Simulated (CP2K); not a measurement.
# RbBr (SMILES [Br][Rb]): PM6

Aim: the vertical singlet–triplet gap of RbBr at PM6, from 2 runs. 

Program for the calculation: CP2K 2026.2.

3 further runs of the same task are left out: 3 set aside as unsound or not needed.

## 1. The system as given

RbBr: 2 atoms, total charge 0, spin state singlet. As SMILES, `[Br][Rb]`. The bond length is the measured one.

Bond lengths: Br1–Rb2 2.945 Å.

## 2. Energy and gradient at PM6

File molecule.xyz:

```xyz
2

Br     0.000000     0.000000     0.000000
Rb     0.000000     0.000000     2.944744
```

File gas.inp:

```
&FORCE_EVAL
  METHOD QUICKSTEP
  &DFT
    ! Quickstep
    &QS
      METHOD PM6
      EPS_DEFAULT 1.0E-10
      &SE
        &COULOMB
          CUTOFF [angstrom] 50
          RC_RANGE [angstrom] 0
        &END COULOMB
        &EXCHANGE
          CUTOFF [angstrom] 50
          RC_RANGE [angstrom] 0
        &END EXCHANGE
      &END SE
    &END QS
    ! cluster boundary conditions
    &POISSON
      PERIODIC NONE
      POISSON_SOLVER ANALYTIC
    &END POISSON
    ! self-consistent field
    &SCF
      SCF_GUESS ATOMIC
      EPS_SCF 1.0E-06
      MAX_SCF 40
      &OT
        MINIMIZER CG
        PRECONDITIONER FULL_SINGLE_INVERSE
      &END OT
      &OUTER_SCF
        EPS_SCF 1.0E-06
        MAX_SCF 5
      &END OUTER_SCF
    &END SCF
    &PRINT
      &MOMENTS
        PERIODIC F
        REFERENCE COM
        MAX_MOMENT 1
      &END MOMENTS
      &MO_CUBES
        NLUMO 5
        NHOMO -1
        WRITE_CUBE F
      &END MO_CUBES
      &HIRSHFELD OFF
      &END HIRSHFELD
    &END PRINT
  &END DFT
  &SUBSYS
    ! box in angstrom
    &CELL
      ABC 12 12 14.9
      PERIODIC NONE
    &END CELL
    &TOPOLOGY
      COORD_FILE_NAME molecule.xyz
      COORD_FILE_FORMAT XYZ
      &CENTER_COORDINATES
      &END CENTER_COORDINATES
    &END TOPOLOGY
  &END SUBSYS
  ! extra output
  &PRINT
    &FORCES ON
    &END FORCES
  &END PRINT
&END FORCE_EVAL

&GLOBAL
  PROJECT gas
  RUN_TYPE ENERGY_FORCE
  PRINT_LEVEL MEDIUM
&END GLOBAL
```

Run with:

```sh
OMP_NUM_THREADS=1 cp2k.psmp -i gas.inp -o gas.out
```

What it wrote:

```text
CP2K| version string:                                       CP2K version 2026.2
[...]
 GLOBAL| Method name                                                        CP2K
[...]
 GLOBAL| Run type                                                   ENERGY_FORCE
[...]
                             - Atoms:                                          2
[...]
                             - Spherical basis functions:                     13
[...]
 Number of electrons:                                                          8
[...]
     1 OT CG       0.80E-01    0.0     0.20413419        -8.4166908569 -8.42E+00
[...]
    15 OT CG       0.23E+00    0.0     0.00000049        -8.6286990481 -2.08E-11
  *** SCF run converged in    15 steps ***
  Core-core repulsion energy [eV]:                             29.23402589550618
  Core Hamiltonian energy [eV]:                              -386.99856105640015
  Two-electron integral energy [eV]:                          245.93138636242296
  Electronic energy [eV]:                                    -264.03286787518869
  Total energy [eV]:                                         -234.79884197968249
  Atomic reference energy [eV]:                               232.60690443124182
  Heat of formation [kcal/mol]:                               -50.54728468520315
[...]
 SE_DIPOLE| Moment [Debye]         -0.00000011       0.00000050     -11.36681904
 SE_DIPOLE| Derivative [a.u.]       0.00000000       0.00000000       0.00000000
 *** WARNING in qs_scf_post_se.F:140 :: Printing of MO cube files not ***
 *** implemented for Semi-Empirical method.                           ***
 ENERGY| Total FORCE_EVAL ( QS ) energy [hartree]             -8.628699048069656
 FORCES| Atomic forces [hartree/bohr]
 FORCES|   Atom     x               y               z               |f|
 FORCES|      1 -1.97132523E-08 -2.47442034E-08 -6.31704842E-03   6.31704843E-03
 FORCES|      2  1.97132523E-08  2.47442034E-08  6.31704842E-03   6.31704843E-03
 FORCES| Sum     0.00000000E+00  0.00000000E+00  0.00000000E+00
 FORCES| Total atomic force                                       0.00000000E+00
[...]
```

It took 0.63 s on 1 thread of Arm Neoverse N1, shared host; peak memory 0.14 GiB.

## 3. The triplet at the same level

molecule.xyz is that of step 2.

File job.inp:

```
&FORCE_EVAL
   METHOD QUICKSTEP
   &DFT
      CHARGE 0
      MULTIPLICITY 3
      UKS T
      &QS
         METHOD PM6
         EPS_DEFAULT 1.0E-10
         &SE
            &COULOMB
               CUTOFF [angstrom] 50
               RC_RANGE [angstrom] 0
            &END COULOMB
            &EXCHANGE
               CUTOFF [angstrom] 50
               RC_RANGE [angstrom] 0
            &END EXCHANGE
         &END SE
      &END QS
      &POISSON
         PERIODIC NONE
         POISSON_SOLVER ANALYTIC
      &END POISSON
      &SCF
         SCF_GUESS ATOMIC
         EPS_SCF 1.0E-06
         MAX_SCF 150
         ADDED_MOS 2
         &DIAGONALIZATION
            ALGORITHM STANDARD
         &END DIAGONALIZATION
         &MIXING
            METHOD DIRECT_P_MIXING
            ALPHA 0.4
         &END MIXING
      &END SCF
      &PRINT
         &MOMENTS
            PERIODIC F
            REFERENCE COM
            MAX_MOMENT 1
         &END MOMENTS
         &MO ON
            ENERGIES T
            OCCUPATION_NUMBERS T
            NDIGITS 6
            &EACH
               QS_SCF 0
            &END EACH
            ADD_LAST NUMERIC
         &END MO
         &HIRSHFELD OFF
         &END HIRSHFELD
      &END PRINT
   &END DFT
   &SUBSYS
      &CELL
         ABC [angstrom] 12 12 14.9
         PERIODIC NONE
      &END CELL
      &TOPOLOGY
         COORD_FILE_NAME molecule.xyz
         COORD_FILE_FORMAT XYZ
         &CENTER_COORDINATES
         &END CENTER_COORDINATES
      &END TOPOLOGY
   &END SUBSYS
   &PRINT
      &FORCES ON
      &END FORCES
   &END PRINT
&END FORCE_EVAL
&GLOBAL
   PROJECT job
   RUN_TYPE ENERGY_FORCE
   PRINT_LEVEL MEDIUM
&END GLOBAL
```

Run with:

```sh
OMP_NUM_THREADS=1 cp2k.psmp job.inp > job.out
```

What it wrote:

```text
CP2K| version string:                                       CP2K version 2026.2
[...]
 GLOBAL| Method name                                                        CP2K
[...]
 GLOBAL| Run type                                                   ENERGY_FORCE
[...]
                             - Atoms:                                          2
[...]
                             - Spherical basis functions:                     13
[...]
 Number of electrons:                                                          5
[...]
     1 P_Mix/Diag. 0.40E+00    0.0     0.87499712        -7.9886100569 -7.99E+00
[...]
    18 DIIS/Diag.  0.98E-07    0.0     0.00000050        -8.4544500522 -1.78E-15
  *** SCF run converged in    18 steps ***
  Core-core repulsion energy [eV]:                             29.23402589550618
  Core Hamiltonian energy [eV]:                              -344.26026750852458
  Two-electron integral energy [eV]:                          169.93791189054065
  Electronic energy [eV]:                                    -259.29131156325423
  Total energy [eV]:                                         -230.05728566774803
  Atomic reference energy [eV]:                               232.60690443124182
  Heat of formation [kcal/mol]:                                58.79561010702135
[...]
 SE_DIPOLE| Moment [Debye]         -0.00000000       0.00000000       0.66282897
 SE_DIPOLE| Derivative [a.u.]       0.00000000       0.00000000       0.00000000
 ENERGY| Total FORCE_EVAL ( QS ) energy [hartree]             -8.454450052246028
 FORCES| Atomic forces [hartree/bohr]
 FORCES|   Atom     x               y               z               |f|
 FORCES|      1 -3.00400806E-18 -7.63407577E-17  2.32744389E-03   2.32744389E-03
 FORCES|      2  3.00400806E-18  7.63407577E-17 -2.32744389E-03   2.32744389E-03
 FORCES| Sum     0.00000000E+00  0.00000000E+00  0.00000000E+00
 FORCES| Total atomic force                                       0.00000000E+00
[...]
```

It took 0.49 s on 1 thread of Arm Neoverse N1, shared host; peak memory 0.14 GiB.

## 4. Results

At PM6:

| quantity | value |
| --- | --- |
| singlet: total energy | -8.62870 Eh |
| singlet: dipole moment | 11.37 D |
| singlet: heat of formation | -50.5 kcal/mol |
| singlet: largest force on an atom | 0.325 eV/Å |
| triplet: total energy | -8.45445 Eh |
| triplet: dipole moment | 0.66 D |
| triplet: HOMO energy (highest over α and β) | -3.14 eV |
| triplet: heat of formation | 58.8 kcal/mol |
| triplet: largest force on an atom | 0.120 eV/Å |
| vertical energy of the triplet above the singlet | 4.742 eV |

At this shape the triplet lies 4.74 eV (457 kJ/mol) above the singlet. The largest force (singlet) is 0.32 eV/Å: the shape isn't a stationary point for this species at this level.
